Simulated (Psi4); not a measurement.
**CaCl (calcium monochloride) at UM06-L/def2-TZVP (sweep point 3)**

Aim: the energy change on altering one bond length of CaCl (calcium monochloride) at UM06-L/def2-TZVP (sweep point 3), from 2 runs. 

The results are computed with Psi4 1.11.

9 further runs of the same task are left out: 9 that didn't finish.

## 1. The structure to begin with

The species is CaCl (2 atoms), meant as a doublet with charge 0. As SMILES, `[Cl][Ca]`. The shape comes from GFN2-xTB, which is rough for such elements, and wasn't checked as a minimum.

Bond lengths: Cl1–Ca2 2.364 Å.

## 2. A single-point energy at UM06-L/def2-TZVP (sweep point 3)

Input file input.dat:

```
memory 1.6 GB

molecule {
  0 2
  Cl     0.00000000     0.00000000     0.00000000
  Ca     0.00000000     0.00000000     4.46803065
  units au
  symmetry c1
}

set basis def2-TZVP
set reference uks
set puream true
set scf_type pk
set dft_radial_points 99
set dft_spherical_points 590
set maxiter 100

result, w = energy("m06-l", return_wfn=True)
```

The run is started by

```
$ psi4 -i input.dat -o output.dat -n 1
```

output.dat:

```text
[...]
  Running in c1 symmetry.
[...]
  Nuclear repulsion =   76.096165544432864
[...]
  Multiplicity = 2
[...]
  Nalpha       = 19
  Nbeta        = 18
[...]
    Number of basis functions: 73
[...]
   @UKS iter   1: -1137.72900125138403   -2.57512e-01   6.24404e-03 ADIIS/DIIS
[...]
   @UKS iter  10: -1137.82916669451993   -6.42478e-08   4.60691e-07 DIIS
[...]
   @S^2 Observed:                7.509059057E-01
[...]
    Orbital Energies [Eh]
    ---------------------
    Alpha Occupied:
       1A   -144.973872     2A   -101.109887     3A    -15.358252
       4A    -12.435360     5A    -12.435360     6A    -12.433085
       7A     -9.341696     8A     -7.043835     9A     -7.043600
      10A     -7.043600    11A     -1.774372    12A     -1.050787
      13A     -1.050787    14A     -1.045331    15A     -0.715356
      16A     -0.279906    17A     -0.264429    18A     -0.264429
      19A     -0.133884
    Alpha Virtual:
      20A     -0.058021    21A     -0.058021    22A     -0.053859
      23A     -0.048057    24A     -0.048055    25A     -0.005036
[...]
  @UKS Final Energy: -1137.82916669451993
   => Energetics <=
    Nuclear Repulsion Energy =             76.0961655444328642
    One-Electron Energy =               -1716.0823869918172022
    Two-Electron Energy =                 566.5800938039701578
    DFT Exchange-Correlation Energy =     -64.4230390511056612
    Empirical Dispersion Energy =           0.0000000000000000
    VV10 Nonlocal Energy =                  0.0000000000000000
    Total Energy =                      -1137.8291666945199268
[...]
 Multipole Moments:
 ------------------------------------------------------------------------------------
     Multipole            Electronic (a.u.)      Nuclear  (a.u.)        Total (a.u.)
 ------------------------------------------------------------------------------------
 L = 1.  Multiply by 2.5417464519 to convert [e a0] to [Debye]
 Dipole X            :          0.0000000            0.0000000            0.0000000
 Dipole Y            :         -0.0000000            0.0000000           -0.0000000
 Dipole Z            :          0.2418772            1.1933406            1.4352179
 Magnitude           :                                                    1.4352179
[...]
```

Run time: 6.3 s. Hardware: 1 thread of Intel Xeon 6975P-C (Granite Rapids), shared host; peak memory 0.76 GiB.

## 3. The distorted shape at the same level

Input file calc.dat:

```
memory 1600 MB

molecule mol {
  0 2
  Cl     0.00000000     0.00000000    -3.57445476
  Ca     0.00000000     0.00000000     4.46803065
  units au
  symmetry c1
}

set {
  basis                def2-TZVP
  reference            uks
  puream               true
  scf_type             pk
  dft_radial_points    99
  dft_spherical_points 590
  maxiter              100
}

E, wfn = energy("m06-l", return_wfn=True)
```

The run is started by

```
$ psi4 -i calc.dat -o calc.out -n 1
```

calc.out:

```text
[...]
  Running in c1 symmetry.
[...]
  Nuclear repulsion =   42.275488566910553
[...]
  Multiplicity = 2
[...]
  Nalpha       = 19
  Nbeta        = 18
[...]
    Number of basis functions: 73
[...]
   @UKS iter   1: -1137.58850212099014   -2.83466e-01   6.42611e-03 ADIIS/DIIS
[...]
   @UKS iter  55: -1137.72930604134490   -2.22881e-08   2.33932e-07 DIIS
[...]
   @S^2 Observed:                7.712988946E-01
[...]
    Orbital Energies [Eh]
    ---------------------
    Alpha Occupied:
       1A   -145.075038     2A   -101.046145     3A    -15.461490
       4A    -12.537833     5A    -12.537833     6A    -12.537580
       7A     -9.273648     8A     -6.981045     9A     -6.974282
      10A     -6.974282    11A     -1.868932    12A     -1.141470
      13A     -1.141470    14A     -1.137982    15A     -0.639124
      16A     -0.203910    17A     -0.186839    18A     -0.178887
      19A     -0.178887
    Alpha Virtual:
      20A     -0.119426    21A     -0.119425    22A     -0.117182
      23A     -0.117182    24A     -0.116018    25A     -0.082782
[...]
  @UKS Final Energy: -1137.72930604134490
   => Energetics <=
    Nuclear Repulsion Energy =             42.2754885669105533
    One-Electron Energy =               -1647.8609908223443199
    Two-Electron Energy =                 532.1537214275888346
    DFT Exchange-Correlation Energy =     -64.2975252134998954
    Empirical Dispersion Energy =           0.0000000000000000
    VV10 Nonlocal Energy =                  0.0000000000000000
    Total Energy =                      -1137.7293060413448984
[...]
 Multipole Moments:
 ------------------------------------------------------------------------------------
     Multipole            Electronic (a.u.)      Nuclear  (a.u.)        Total (a.u.)
 ------------------------------------------------------------------------------------
 L = 1.  Multiply by 2.5417464519 to convert [e a0] to [Debye]
 Dipole X            :         -0.0000000            0.0000000           -0.0000000
 Dipole Y            :          0.0000000            0.0000000            0.0000000
 Dipole Z            :          2.5188893            2.1480212            4.6669106
 Magnitude           :                                                    4.6669106
[...]
```

It took 19 s on 1 thread of Intel Xeon 6975P-C (Granite Rapids), shared host; peak memory 0.69 GiB.

## 4. Results

Level: UM06-L/def2-TZVP (sweep point 3).

| quantity | value |
| --- | --- |
| first shape: total energy | -1137.82917 Eh |
| first shape: dipole moment | 3.65 D |
| first shape: HOMO energy (highest over α and β) | -3.64 eV |
| first shape: LUMO energy (lowest over α and β) | -1.58 eV |
| first shape: ⟨S²⟩ | 0.751 |
| distorted shape: total energy | -1137.72931 Eh |
| distorted shape: dipole moment | 11.86 D |
| distorted shape: HOMO energy (highest over α and β) | -4.70 eV |
| distorted shape: LUMO energy (lowest over α and β) | -4.47 eV |
| distorted shape: ⟨S²⟩ | 0.771 |
| energy change with the Cl1–Ca2 bond stretched from 2.364 to 4.256 Å | 2.717 eV |

What this shows: With the Cl1–Ca2 bond stretched from 2.364 to 4.256 Å the energy rises by 2.72 eV (63 kcal/mol). The first shape isn't relaxed at this level, so the change isn't measured from a minimum.
